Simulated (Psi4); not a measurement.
# U-wB97M-V/aug-cc-pVDZ run of CH2BCl2 (SMILES [CH2]B(Cl)Cl)

What is the vertical electron affinity of CH2BCl2 at U-wB97M-V/aug-cc-pVDZ? 

Program for the calculation: Psi4 1.11.

2 further runs of the same task are left out: 2 set aside as unsound or not needed.

**1. Starting point**

The species is CH2BCl2 (6 atoms), meant as a doublet with charge 0. SMILES: `[CH2]B(Cl)Cl`. Geometry: relaxed at GFN2-xTB.

Bond lengths: C1–B2 1.494 Å, B2–Cl3 1.742 Å, B2–Cl4 1.742 Å, C1–H5 1.077 Å, C1–H6 1.077 Å. Angles: C1–B2–Cl3 121.0°, C1–B2–Cl4 120.9°, Cl3–B2–Cl4 118.0°, B2–C1–H5 122.9°, B2–C1–H6 122.9°, H5–C1–H6 114.2°.

**2. A single-point energy at U-wB97M-V/aug-cc-pVDZ**

File input.in:

```
memory 1.6 GB

molecule {
  0 2
  C     -0.17674608     1.59494775    -0.09690516
  B      0.13229973    -1.20558858     0.07532448
  Cl     2.08453799    -2.56056000     2.35208542
  Cl    -1.45078054    -3.21398950    -1.99710036
  H      0.77422079     2.89046839     1.15161800
  H     -1.36355078     2.49472194    -1.48500348
  units bohr
  symmetry c1
  no_reorient
  no_com
}

set basis aug-cc-pVDZ
set reference uks
set puream true
set e_convergence 1e-09
set d_convergence 1e-08
set scf_type pk
set dft_radial_points 99
set dft_spherical_points 590
set maxiter 200

E, wfn = energy('wb97m-v', return_wfn=True)
```

Launch:

```bash
$ psi4 -n 1 input.in input.out
```

input.out:

```text
[...]
  Running in c1 symmetry.
[...]
  Nuclear repulsion =  170.956222992899512
[...]
  Multiplicity = 2
[...]
  Nalpha       = 24
  Nbeta        = 23
[...]
    Number of basis functions: 118
[...]
   @UKS iter   1:  -984.40580270494513   -3.50139e-01   3.93673e-03 DIIS/ADIIS
[...]
   @UKS iter  12:  -984.53894449715938   -2.05773e-11   6.21547e-09 DIIS
[...]
   @S^2 Observed:                7.528869277E-01
[...]
    Orbital Energies [Eh]
    ---------------------
    Alpha Occupied:
       1A   -101.891093     2A   -101.890993     3A    -10.395757
       4A     -9.658052     5A     -9.657949     6A     -7.359992
       7A     -7.359888     8A     -7.356094     9A     -7.355994
      10A     -7.353686    11A     -7.353584    12A     -7.001617
      13A     -0.994910    14A     -0.954654    15A     -0.843046
      16A     -0.623020    17A     -0.576614    18A     -0.542370
      19A     -0.501326    20A     -0.496364    21A     -0.433385
      22A     -0.432925    23A     -0.413607    24A     -0.367925
    Alpha Virtual:
      25A      0.014633    26A      0.033007    27A      0.036266
[...]
  @UKS Final Energy:  -984.53894449715938
   => Energetics <=
    Nuclear Repulsion Energy =            170.9562229928995123
    One-Electron Energy =               -1696.1139659060954727
    Two-Electron Energy =                 591.2040976513810620
    DFT Exchange-Correlation Energy =     -50.7772672459751178
    Empirical Dispersion Energy =           0.0000000000000000
    VV10 Nonlocal Energy =                  0.1919680106306664
    Total Energy =                       -984.5389444971593775
[...]
 Multipole Moments:
 ------------------------------------------------------------------------------------
     Multipole            Electronic (a.u.)      Nuclear  (a.u.)        Total (a.u.)
 ------------------------------------------------------------------------------------
 L = 1.  Multiply by 2.5417464519 to convert [e a0] to [Debye]
 Dipole X            :         -9.8671825            9.7855688           -0.0816137
 Dipole Y            :         89.9939806          -89.2404076            0.7535731
 Dipole Z            :         -5.5424418            5.4965520           -0.0458898
 Magnitude           :                                                    0.7593675
[...]
```

It took 1.8 min on 1 thread of Intel Xeon 6975P-C (Granite Rapids), shared host; peak memory 0.97 GiB.

**3. The singlet anion**

File input.dat:

```
memory 1600 mb

molecule mol {
  -1 1
  C
  B 1 R2
  Cl 2 R3 1 A3
  Cl 2 R4 1 A4 3 D4
  H 1 R5 2 A5 3 D5
  H 1 R6 5 A6 2 D6

  R2 = 1.493759
  R3 = 1.741534
  A3 = 121.0393
  R4 = 1.74185
  A4 = 120.94901
  D4 = -179.99902
  R5 = 1.076914
  A5 = 122.88706
  D5 = 0.06021
  R6 = 1.077355
  A6 = 114.16374
  D6 = -179.75788
  symmetry c1
}

set {
  basis                aug-cc-pVDZ
  puream               true
  e_convergence        1e-09
  d_convergence        1e-08
  scf_type             pk
  dft_radial_points    99
  dft_spherical_points 590
}

energy('wb97m-v')
print_variables()
```

Launch:

```bash
$ psi4 -n 1 input.dat output.dat
```

output.dat:

```text
[...]
  Running in c1 symmetry.
[...]
  Nuclear repulsion =  170.956224627694468
[...]
  Multiplicity = 1
[...]
  Nalpha       = 24
  Nbeta        = 24
[...]
    Number of basis functions: 118
[...]
   @RKS iter   1:  -984.27021452543727   -2.14551e-01   6.51674e-03 DIIS/ADIIS
[...]
   @RKS iter  13:  -984.61677346287672   -1.59389e-10   7.57324e-09 DIIS
[...]
    Orbital Energies [Eh]
    ---------------------
    Doubly Occupied:
       1A   -101.692181     2A   -101.692064     3A    -10.111772
       4A     -9.459812     5A     -9.459691     6A     -7.161665
       7A     -7.161543     8A     -7.156809     9A     -7.156689
      10A     -7.156266    11A     -7.156146    12A     -6.751489
      13A     -0.793363    14A     -0.756666    15A     -0.568284
      16A     -0.407599    17A     -0.344499    18A     -0.310262
      19A     -0.290204    20A     -0.275472    21A     -0.241281
      22A     -0.221580    23A     -0.217778    24A     -0.085400
[...]
  @RKS Final Energy:  -984.61677346287672
   => Energetics <=
    Nuclear Repulsion Energy =            170.9562246276944677
    One-Electron Energy =               -1706.1067091332740802
    Two-Electron Energy =                 601.2244322771227871
    DFT Exchange-Correlation Energy =     -50.8846715097198157
    Empirical Dispersion Energy =           0.0000000000000000
    VV10 Nonlocal Energy =                  0.1939502753000432
    Total Energy =                       -984.6167734628767221
[...]
 Multipole Moments:
 ------------------------------------------------------------------------------------
     Multipole            Electronic (a.u.)      Nuclear  (a.u.)        Total (a.u.)
 ------------------------------------------------------------------------------------
 L = 1.  Multiply by 2.5417464519 to convert [e a0] to [Debye]
 Dipole X            :          0.0022365           -0.0039196           -0.0016830
 Dipole Y            :          0.0004658           -0.0012287           -0.0007629
 Dipole Z            :          6.2521030           -5.1513097            1.1007933
 Magnitude           :                                                    1.1007948
[...]
```

Run time: 98 s. Hardware: 1 thread of Intel Xeon 6975P-C (Granite Rapids), shared host; peak memory 0.97 GiB.

**4. Outcome**

At U-wB97M-V/aug-cc-pVDZ:

| quantity | value |
| --- | --- |
| doublet CH2BCl2: total energy | -984.53894 Eh |
| doublet CH2BCl2: dipole moment | 1.93 D |
| doublet CH2BCl2: HOMO energy (highest over α and β) | -10.01 eV |
| doublet CH2BCl2: LUMO energy (lowest over α and β) | -1.98 eV |
| doublet CH2BCl2: ⟨S²⟩ | 0.753 |
| singlet anion: total energy | -984.61677 Eh |
| singlet anion: HOMO energy | -2.32 eV |
| singlet anion: LUMO energy | 3.67 eV |
| singlet anion: HOMO–LUMO gap (to an unbound level, set by the basis) | 5.99 eV |
| vertical electron affinity (to the singlet anion) | 2.118 eV |

**Reading.** At fixed nuclei the extra electron is bound by 2.12 eV (49 kcal/mol).
